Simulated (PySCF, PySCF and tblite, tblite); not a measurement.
**C₇H₈FN: conformers and averaged spectra**

Aim: find the conformers of C₇H₈FN (`NCc1ccccc1F`), weigh them, and average their properties.

Programs: PySCF 2.14.0 with density-fitted response routines of our own, and tblite 0.8.0. All values are computed, except where a source is named. Atoms count from 0 throughout.

### 1 The starting structure

17 atoms, charge 0, multiplicity 1; geometry from: MMFF94s geometry.

Bonds of the start (Å): C1–C2 1.49, C1–H11 1.09, C1–H12 1.09, C2–C3 1.40, C2–C7 1.41, C3–C4 1.40, C3–H13 1.10, C4–C5 1.40, C4–H14 1.08, C5–C6 1.40, C5–H15 1.09, C6–C7 1.40, C6–H16 1.09, C7–F8 1.33, N0–C1 1.47, N0–H10 1.02, N0–H9 1.03.

### 2 GFN2-xTB relaxation, conformer 1

The job: settings as JSON, then the geometry in Å.

```
{"job": {"xc": "GFN2-xTB", "basis": "xTB", "kind": "relax"}, "charge": 0, "multiplicity": 1}
N      2.552700    -0.599200     0.698100
C      1.837500    -0.295200    -0.555200
C      0.387200    -0.056700    -0.310700
C     -0.526100    -1.115800    -0.235700
C     -1.884400    -0.889200     0.011800
C     -2.357600     0.416700     0.154100
C     -1.462500     1.490500     0.075700
C     -0.105300     1.250600    -0.147500
F      0.732000     2.287100    -0.211700
H      2.456500     0.210300     1.320500
H      2.067700    -1.362900     1.174800
H      2.303700     0.563100    -1.028400
H      1.963700    -1.136600    -1.230600
H     -0.170000    -2.147500    -0.345100
H     -2.579200    -1.715000     0.068400
H     -3.411800     0.600400     0.349100
H     -1.811000     2.511400     0.202500
```

On the command line:

```console
> OMP_NUM_THREADS=1 python ens_run.py task.json out
```

This one command runs the whole study; its stages follow in the order run.

What it wrote:

```text
step      E/eV     max force
  0    -726.39785    1.495
  1    -726.44581    0.402
  2    -726.46000    0.335
  3    -726.46945    0.201
  4    -726.47234    0.112
  5    -726.47390    0.106
  6    -726.47485    0.083
  7    -726.47578    0.080
  8    -726.47640    0.049
  9    -726.47679    0.050
 10    -726.47710    0.047
 11    -726.47747    0.046
 12    -726.47789    0.047
 13    -726.47823    0.040
 14    -726.47841    0.028
 15    -726.47841    0.028
 16    -726.47847    0.021
 17    -726.47860    0.023
 18    -726.47864    0.020
 19    -726.47870    0.017
 20    -726.47875    0.020
 21    -726.47881    0.023
 22    -726.47886    0.016
 23    -726.47890    0.016
 24    -726.47892    0.013
 25    -726.47895    0.012
 26    -726.47897    0.012
 27    -726.47899    0.013
 28    -726.47900    0.011
 29    -726.47902    0.008
 30    -726.47903    0.008
 31    -726.47904    0.009
 32    -726.47905    0.008
 33    -726.47905    0.008
 34    -726.47906    0.008
 35    -726.47907    0.007
 36    -726.47908    0.006
 37    -726.47908    0.007
 38    -726.47909    0.008
 39    -726.47910    0.010
 40    -726.47912    0.011
 41    -726.47913    0.012
 42    -726.47915    0.011
 43    -726.47918    0.012
 44    -726.47921    0.016
 45    -726.47926    0.024
 46    -726.47932    0.028
 47    -726.47939    0.021
 48    -726.47945    0.018
 49    -726.47950    0.016
 50    -726.47954    0.020
 51    -726.47959    0.022
 52    -726.47962    0.016
 53    -726.47966    0.012
 54    -726.47969    0.014
 55    -726.47972    0.015
 56    -726.47976    0.018
 57    -726.47980    0.017
 58    -726.47984    0.015
 59    -726.47987    0.017
 60    -726.47991    0.016
 61    -726.47995    0.020
 62    -726.48000    0.021
 63    -726.48007    0.017
 64    -726.48013    0.017
 65    -726.48019    0.020
 66    -726.48028    0.025
 67    -726.48038    0.031
 68    -726.48047    0.031
 69    -726.48056    0.021
 70    -726.48063    0.019
 71    -726.48071    0.019
 72    -726.48077    0.020
 73    -726.48085    0.019
 74    -726.48091    0.022
 75    -726.48097    0.023
 76    -726.48105    0.023
 77    -726.48116    0.023
 78    -726.48118    0.047
 79    -726.48132    0.028
 80    -726.48137    0.022
 81    -726.48146    0.018
 82    -726.48150    0.021
 83    -726.48157    0.019
 84    -726.48160    0.015
 85    -726.48163    0.013
 86    -726.48165    0.010
 87    -726.48166    0.013
 88    -726.48167    0.012
 89    -726.48169    0.012
 90    -726.48171    0.012
 91    -726.48174    0.015
 92    -726.48177    0.017
 93    -726.48181    0.016
 94    -726.48184    0.011
 95    -726.48186    0.010
 96    -726.48188    0.011
 97    -726.48190    0.013
 98    -726.48192    0.012
 99    -726.48193    0.007
100    -726.48194    0.007
101    -726.48194    0.004
102    -726.48195    0.004
```

Gain 0.084 eV; displacement 0.20 Å root mean square.

GFN2-xTB relaxation, conformer 2:

The job: settings as JSON, then the geometry in Å.

```
{"job": {"xc": "GFN2-xTB", "basis": "xTB", "kind": "relax"}, "charge": 0, "multiplicity": 1}
N     -2.632800    -0.386900    -0.286600
C     -1.734000     0.564000     0.349500
C     -0.275900     0.180500     0.168400
C      0.163900    -1.122000     0.362700
C      1.514800    -1.454800     0.226600
C      2.432600    -0.467200    -0.132200
C      2.008400     0.847700    -0.326100
C      0.665400     1.163900    -0.165300
F      0.279100     2.428100    -0.348500
H     -3.598900    -0.043200    -0.174100
H     -2.455100    -0.383400    -1.289300
H     -1.930900     1.554600    -0.044800
H     -1.947000     0.596400     1.443600
H     -0.540100    -1.908600     0.646500
H      1.843900    -2.468200     0.378000
H      3.485500    -0.717900    -0.234200
H      2.714200     1.628800    -0.584100
```

What it wrote:

```text
step      E/eV     max force
  0    -726.34648    1.274
  1    -726.38631    0.430
  2    -726.39768    0.366
  3    -726.41051    0.252
  4    -726.41656    0.195
  5    -726.42029    0.135
  6    -726.42343    0.199
  7    -726.42617    0.165
  8    -726.42767    0.094
  9    -726.42836    0.064
 10    -726.42890    0.060
 11    -726.42958    0.083
 12    -726.43036    0.085
 13    -726.43117    0.075
 14    -726.43203    0.067
 15    -726.43311    0.089
 16    -726.43441    0.098
 17    -726.43551    0.078
 18    -726.43608    0.049
 19    -726.43631    0.038
 20    -726.43631    0.038
 21    -726.43640    0.033
 22    -726.43660    0.030
 23    -726.43666    0.026
 24    -726.43674    0.016
 25    -726.43680    0.019
 26    -726.43689    0.024
 27    -726.43697    0.023
 28    -726.43703    0.024
 29    -726.43710    0.027
 30    -726.43717    0.029
 31    -726.43725    0.022
 32    -726.43733    0.019
 33    -726.43741    0.024
 34    -726.43751    0.027
 35    -726.43762    0.030
 36    -726.43772    0.025
 37    -726.43780    0.020
 38    -726.43788    0.024
 39    -726.43796    0.023
 40    -726.43803    0.021
 41    -726.43809    0.022
 42    -726.43815    0.020
 43    -726.43822    0.024
 44    -726.43829    0.024
 45    -726.43835    0.021
 46    -726.43842    0.019
 47    -726.43849    0.020
 48    -726.43856    0.025
 49    -726.43865    0.028
 50    -726.43874    0.024
 51    -726.43886    0.027
 52    -726.43901    0.032
 53    -726.43918    0.032
 54    -726.43933    0.032
 55    -726.43948    0.031
 56    -726.43965    0.035
 57    -726.43987    0.039
 58    -726.44012    0.045
 59    -726.44035    0.041
 60    -726.44056    0.031
 61    -726.44076    0.035
 62    -726.44096    0.035
 63    -726.44114    0.034
 64    -726.44131    0.032
 65    -726.44147    0.045
 66    -726.44169    0.047
 67    -726.44197    0.035
 68    -726.44219    0.027
 69    -726.44230    0.033
 70    -726.44247    0.036
 71    -726.44260    0.029
 72    -726.44275    0.024
 73    -726.44287    0.023
 74    -726.44297    0.024
 75    -726.44308    0.023
 76    -726.44321    0.034
 77    -726.44339    0.044
 78    -726.44362    0.041
 79    -726.44378    0.032
 80    -726.44393    0.033
 81    -726.44401    0.027
 82    -726.44411    0.017
 83    -726.44415    0.016
 84    -726.44421    0.017
 85    -726.44424    0.018
 86    -726.44428    0.017
 87    -726.44432    0.015
 88    -726.44436    0.016
 89    -726.44439    0.014
 90    -726.44441    0.014
 91    -726.44444    0.014
 92    -726.44448    0.013
 93    -726.44452    0.015
 94    -726.44455    0.015
 95    -726.44458    0.013
 96    -726.44461    0.011
 97    -726.44463    0.010
 98    -726.44466    0.016
 99    -726.44468    0.015
100    -726.44471    0.010
101    -726.44473    0.009
102    -726.44474    0.009
103    -726.44474    0.006
104    -726.44475    0.005
105    -726.44475    0.005
106    -726.44476    0.005
107    -726.44476    0.004
108    -726.44476    0.004
```

Hardware: 1 thread of Arm Neoverse V1, shared host.

The energy fell by 0.098 eV, and the atoms moved 0.21 Å (root mean square).

### 3 GFN2-xTB relaxation, conformer 3

The job: settings as JSON, then the geometry in Å.

```
{"job": {"xc": "GFN2-xTB", "basis": "xTB", "kind": "relax"}, "charge": 0, "multiplicity": 1}
N     -2.571400     0.147400    -0.606100
C     -1.761100     0.085800     0.586900
C     -0.284100    -0.021000     0.269500
C      0.410800     1.100100    -0.235000
C      1.770200     0.990000    -0.527000
C      2.438000    -0.217900    -0.357300
C      1.755200    -1.322400     0.130700
C      0.405700    -1.214500     0.443800
F     -0.229200    -2.302100     0.921700
H     -2.341700     0.981300    -1.133400
H     -3.558800     0.250000    -0.336200
H     -1.930700     0.968000     1.215900
H     -2.080000    -0.775700     1.208300
H     -0.093000     2.041600    -0.376300
H      2.303000     1.866200    -0.915400
H      3.497000    -0.294500    -0.583900
H      2.263100    -2.270300     0.283700
```

What it wrote:

```text
step      E/eV     max force
  0    -726.31338    1.227
  1    -726.35005    0.456
  2    -726.36153    0.293
  3    -726.37517    0.177
  4    -726.37795    0.125
  5    -726.38011    0.106
  6    -726.38163    0.119
  7    -726.38295    0.066
  8    -726.38361    0.064
  9    -726.38403    0.052
 10    -726.38437    0.051
 11    -726.38463    0.040
 12    -726.38479    0.029
 13    -726.38479    0.029
 14    -726.38485    0.024
 15    -726.38498    0.027
 16    -726.38505    0.026
 17    -726.38527    0.032
 18    -726.38542    0.030
 19    -726.38557    0.033
 20    -726.38572    0.035
 21    -726.38589    0.031
 22    -726.38605    0.029
 23    -726.38617    0.027
 24    -726.38628    0.030
 25    -726.38641    0.034
 26    -726.38655    0.030
 27    -726.38666    0.024
 28    -726.38672    0.017
 29    -726.38677    0.019
 30    -726.38680    0.022
 31    -726.38685    0.020
 32    -726.38690    0.020
 33    -726.38697    0.024
 34    -726.38704    0.023
 35    -726.38711    0.019
 36    -726.38714    0.016
 37    -726.38717    0.015
 38    -726.38719    0.012
 39    -726.38721    0.009
 40    -726.38722    0.008
 41    -726.38722    0.007
 42    -726.38723    0.007
 43    -726.38723    0.006
 44    -726.38724    0.004
 45    -726.38724    0.005
 46    -726.38724    0.005
 47    -726.38725    0.005
 48    -726.38725    0.005
 49    -726.38726    0.005
 50    -726.38726    0.005
 51    -726.38726    0.005
 52    -726.38727    0.006
 53    -726.38727    0.006
 54    -726.38728    0.005
 55    -726.38728    0.007
 56    -726.38729    0.007
 57    -726.38730    0.009
 58    -726.38732    0.008
 59    -726.38732    0.008
 60    -726.38733    0.007
 61    -726.38734    0.008
 62    -726.38735    0.010
 63    -726.38736    0.010
 64    -726.38738    0.009
 65    -726.38739    0.011
 66    -726.38741    0.012
 67    -726.38743    0.009
 68    -726.38745    0.010
 69    -726.38746    0.010
 70    -726.38747    0.011
 71    -726.38749    0.011
 72    -726.38750    0.008
 73    -726.38751    0.006
 74    -726.38752    0.005
 75    -726.38752    0.004
 76    -726.38753    0.004
 77    -726.38753    0.006
 78    -726.38754    0.007
 79    -726.38754    0.007
 80    -726.38755    0.008
 81    -726.38755    0.006
 82    -726.38756    0.006
 83    -726.38757    0.007
 84    -726.38758    0.009
 85    -726.38759    0.012
 86    -726.38761    0.013
 87    -726.38763    0.013
 88    -726.38765    0.011
 89    -726.38767    0.008
 90    -726.38768    0.007
 91    -726.38769    0.008
 92    -726.38770    0.010
 93    -726.38771    0.007
 94    -726.38771    0.004
```

Hardware: 1 thread of Arm Neoverse V1, shared host.

Relaxing gained 0.074 eV and moved the atoms by 0.07 Å on average (rms).

### 4 DFT optimisation, start 1: PBE0-D3(BJ)/def2-SVP

The job: settings as JSON, then the geometry in Å.

```
{"job": {"kind": "geom", "xc": "PBE0", "basis": "def2-SVP", "d3": "d3bj", "grid": 1, "maxiter": 40}, "charge": 0, "multiplicity": 1}
N      2.579121    -0.412615     0.705078
C      1.821249    -0.386666    -0.537954
C      0.348315    -0.114400    -0.339044
C     -0.594225    -1.134712    -0.342091
C     -1.931620    -0.875710    -0.096540
C     -2.355336     0.416652     0.162197
C     -1.438342     1.453230     0.177633
C     -0.108925     1.170521    -0.069116
F      0.781657     2.190760    -0.044893
H      2.550595     0.498649     1.150510
H      2.176821    -1.086754     1.348591
H      2.260737     0.387958    -1.172159
H      1.951272    -1.355291    -1.028098
H     -0.268748    -2.144774    -0.545028
H     -2.645067    -1.685684    -0.107886
H     -3.397842     0.620312     0.352517
H     -1.736660     2.470556     0.376373
```

What it wrote:

```text
step      E/eV     max force
  0    -11574.97516   0.7742
  1    -11575.02208   0.2196
  2    -11575.02534   0.0894
  3    -11575.02696   0.1116
  4    -11575.02513   0.2740
  5    -11575.02851   0.0491
  6    -11575.02855   0.0437
  7    -11575.02854   0.0081
```

It took 1.7 min on 1 thread of Arm Neoverse V1, shared host; peak memory 0.66 GiB.

The energy fell by 0.053 eV, and the atoms moved 0.15 Å (root mean square).

### 5 DFT optimisation, start 2: PBE0-D3(BJ)/def2-SVP

The job: settings as JSON, then the geometry in Å.

```
{"job": {"kind": "geom", "xc": "PBE0", "basis": "def2-SVP", "d3": "d3bj", "grid": 1, "maxiter": 40}, "charge": 0, "multiplicity": 1}
N     -2.601225    -0.478779    -0.084555
C     -1.723460     0.631658     0.251658
C     -0.410656     0.521744    -0.477598
C      0.077234    -0.700995    -0.918741
C      1.288555    -0.786327    -1.582269
C      2.038963     0.353291    -1.817726
C      1.577208     1.584037    -1.384808
C      0.365797     1.646638    -0.723897
F     -0.076918     2.857259    -0.303882
H     -3.568803    -0.214320     0.061337
H     -2.489851    -0.726723    -1.062633
H     -2.164464     1.621053     0.044179
H     -1.527789     0.582925     1.329742
H     -0.515069    -1.582158    -0.729217
H      1.649379    -1.747432    -1.916087
H      2.983265     0.288462    -2.336352
H      2.138198     2.490096    -1.551775
```

What it wrote:

```text
step      E/eV     max force
  0    -11574.89745   0.9120
  1    -11574.96731   0.4262
  2    -11574.98039   0.5757
  3    -11574.97777   1.2546
  4    -11574.99949   0.1068
  5    -11575.00521   0.3891
  6    -11575.01006   0.5273
  7    -11575.01516   0.3249
  8    -11575.02089   0.1119
  9    -11575.02001   0.5855
 10    -11575.02412   0.0693
 11    -11575.02454   0.1181
 12    -11575.02485   0.0783
 13    -11575.02496   0.0274
 14    -11575.02498   0.0057
```

It took 3.2 min on 1 thread of Arm Neoverse V1, shared host; peak memory 0.66 GiB.

The energy fell by 0.128 eV, and the atoms moved 0.20 Å (root mean square).

### 6 DFT optimisation, start 3: PBE0-D3(BJ)/def2-SVP

The job: settings as JSON, then the geometry in Å.

```
{"job": {"kind": "geom", "xc": "PBE0", "basis": "def2-SVP", "d3": "d3bj", "grid": 1, "maxiter": 40}, "charge": 0, "multiplicity": 1}
N     -2.526333     0.091190    -0.605512
C     -1.755999     0.129628     0.632180
C     -0.290430     0.013819     0.306379
C      0.423716     1.103964    -0.175103
C      1.760330     0.993994    -0.514388
C      2.414528    -0.218507    -0.377220
C      1.729678    -1.319734     0.103634
C      0.393130    -1.188156     0.433544
F     -0.253288    -2.272332     0.913286
H     -2.280756     0.876306    -1.199497
H     -3.518594     0.143462    -0.405142
H     -1.918441     1.052723     1.217753
H     -2.069131    -0.722261     1.240394
H     -0.078528     2.055299    -0.279443
H      2.293032     1.856723    -0.884824
H      3.457289    -0.307564    -0.640985
H      2.212800    -2.276525     0.225033
```

What it wrote:

```text
step      E/eV     max force
  0    -11574.86885   0.8173
  1    -11574.91689   0.2144
  2    -11574.92071   0.3665
  3    -11574.91974   0.2710
  4    -11574.92507   0.3506
  5    -11574.92909   0.1456
  6    -11574.93115   0.1100
  7    -11574.93500   0.1663
  8    -11574.93571   0.1452
  9    -11574.93565   0.1709
 10    -11574.93714   0.0365
 11    -11574.93745   0.0108
```

Wall time 2.6 min (1 thread of Arm Neoverse V1, shared host); peak memory 0.66 GiB.

Relaxing gained 0.069 eV and moved the atoms by 0.26 Å on average (rms).

### 7 Shieldings, conformer 1: PBE0/pcSseg-1 in chloroform

The job: settings as JSON, then the geometry in Å.

```
{"job": {"xc": "PBE0", "basis": "pcSseg-1", "solvent": "chloroform", "kind": "nmr", "pop": true}, "charge": 0, "multiplicity": 1}
N      2.651835    -0.281269     0.674837
C      1.817100    -0.443003    -0.499597
C      0.344307    -0.165045    -0.303944
C     -0.635023    -1.157048    -0.399106
C     -1.983696    -0.874924    -0.179655
C     -2.377245     0.421514     0.144420
C     -1.423313     1.433987     0.247638
C     -0.091337     1.121138     0.023861
F      0.826613     2.093539     0.124280
H      2.620704     0.686898     0.988043
H      2.284818    -0.841373     1.442281
H      2.207803     0.219285    -1.289582
H      1.929113    -1.470664    -0.881061
H     -0.325279    -2.174447    -0.655107
H     -2.727829    -1.669974    -0.261927
H     -3.430742     0.651877     0.318226
H     -1.694828     2.461541     0.496483
```

What it wrote:

```text
coarse grid: 14712 points
cycle   1  E = -425.5097079589  dE =  1.419e+00  |g| = 5.397e-01  |ddm| = 3.971e+00
cycle   2  E = -425.4821528153  dE =  2.756e-02  |g| = 6.768e-01  |ddm| = 1.067e+00
cycle   3  E = -425.5687294762  dE = -8.658e-02  |g| = 8.540e-02  |ddm| = 5.797e-01
cycle   4  E = -425.5702728483  dE = -1.543e-03  |g| = 3.682e-02  |ddm| = 1.127e-01
cycle   5  E = -425.5706090413  dE = -3.362e-04  |g| = 9.662e-03  |ddm| = 4.184e-02
cycle   6  E = -425.5706296809  dE = -2.064e-05  |g| = 2.903e-03  |ddm| = 1.063e-02
cycle   7  E = -425.5706317326  dE = -2.052e-06  |g| = 5.175e-04  |ddm| = 2.859e-03
final grid: 144032 points
cycle   8  E = -425.6273821381  dE = -3.921e-05  |g| = 8.303e-03  |ddm| = 4.502e-02
cycle   9  E = -425.6273772430  dE =  4.895e-06  |g| = 1.011e-02  |ddm| = 1.752e-02
cycle  10  E = -425.6273985961  dE = -2.135e-05  |g| = 1.288e-03  |ddm| = 9.612e-03
cycle  11  E = -425.6273988665  dE = -2.704e-07  |g| = 1.734e-04  |ddm| = 1.318e-03
cycle  12  E = -425.6273988708  dE = -4.242e-09  |g| = 6.322e-05  |ddm| = 1.905e-04
cycle  13  E = -425.6273988716  dE = -8.052e-10  |g| = 2.574e-05  |ddm| = 7.451e-05
converged SCF energy = -425.6273988716

GIAO shielding tensors (ppm)
atom      isotropic    diamagn.    paramagn.     s11        s22        s33       span
  0 N      223.838     318.921     -95.082    205.719    222.785    243.012     37.293
  1 C      138.037     240.158    -102.121    113.713    142.565    157.833     44.120
  2 C       45.643     265.901    -220.258    -23.365     -2.865    163.160    186.525
  3 C       49.163     251.815    -202.652    -50.837     39.268    159.059    209.896
  4 C       54.937     254.234    -199.297    -52.567     40.916    176.462    229.029
  5 C       49.837     254.987    -205.150    -56.850     32.890    173.472    230.322
  6 C       63.644     256.842    -193.198    -23.261     48.026    166.168    189.429
  7 C       14.568     249.245    -234.677    -71.412     34.088     81.027    152.439
  8 F      301.119     477.972    -176.853    228.418    282.653    392.287    163.869
  9 H       29.842      32.284      -2.442     21.929     29.263     38.334     16.405
 10 H       30.711      32.238      -1.527     24.790     28.729     38.614     13.824
 11 H       27.116      28.360      -1.244     24.051     25.967     31.330      7.279
 12 H       27.897      29.335      -1.437     22.233     28.175     33.284     11.050
 13 H       23.833      32.352      -8.519     20.188     23.514     27.797      7.608
 14 H       23.903      29.971      -6.068     20.512     24.881     26.315      5.802
 15 H       23.720      29.343      -5.623     20.319     24.760     26.082      5.763
 16 H       23.917      30.038      -6.120     20.339     24.259     27.154      6.815
```

Run time: 27 s. Hardware: 1 thread of Arm Neoverse V1, shared host; peak memory 1.1 GiB.

In short: HOMO -6.87 eV, LUMO -0.46 eV; dipole 2.44 D.

### 8 Single-point energy, conformer 1: PBE0/def2-SVPD in chloroform

Changed since step 7:

```diff
@@ -1,2 +1,2 @@
-{"job": {"xc": "PBE0", "basis": "pcSseg-1", "solvent": "chloroform", "kind": "nmr", "pop": true}, "charge": 0, "multiplicity": 1}
+{"job": {"xc": "PBE0", "basis": "def2-SVPD", "solvent": "chloroform", "kind": "sp"}, "charge": 0, "multiplicity": 1}
 N      2.651835    -0.281269     0.674837
```

What it wrote:

```text
coarse grid: 14712 points
cycle   1  E = -425.2778018962  dE =  1.334e+00  |g| = 5.086e-01  |ddm| = 1.236e+01
cycle   2  E = -425.2493141310  dE =  2.849e-02  |g| = 6.435e-01  |ddm| = 3.949e+00
cycle   3  E = -425.3335342737  dE = -8.422e-02  |g| = 7.949e-02  |ddm| = 1.885e+00
cycle   4  E = -425.3348933748  dE = -1.359e-03  |g| = 3.520e-02  |ddm| = 3.368e-01
cycle   5  E = -425.3352137436  dE = -3.204e-04  |g| = 9.183e-03  |ddm| = 1.381e-01
cycle   6  E = -425.3352329369  dE = -1.919e-05  |g| = 2.905e-03  |ddm| = 3.681e-02
cycle   7  E = -425.3352350977  dE = -2.161e-06  |g| = 4.675e-04  |ddm| = 1.245e-02
final grid: 144032 points
cycle   8  E = -425.3915430987  dE = -4.078e-05  |g| = 7.988e-03  |ddm| = 2.387e-01
cycle   9  E = -425.3915369339  dE =  6.165e-06  |g| = 1.000e-02  |ddm| = 6.036e-02
cycle  10  E = -425.3915588420  dE = -2.191e-05  |g| = 1.194e-03  |ddm| = 2.879e-02
cycle  11  E = -425.3915591073  dE = -2.653e-07  |g| = 1.710e-04  |ddm| = 2.896e-03
cycle  12  E = -425.3915591124  dE = -5.120e-09  |g| = 5.470e-05  |ddm| = 9.039e-04
cycle  13  E = -425.3915591130  dE = -5.399e-10  |g| = 2.854e-05  |ddm| = 2.111e-04
converged SCF energy = -425.3915591130
```

Run time: 19 s. Hardware: 1 thread of Arm Neoverse V1, shared host; peak memory 1 GiB.

Key values: HOMO -6.94 eV, LUMO -0.49 eV; dipole 2.51 D.

(Continued in part 2 of 3.)
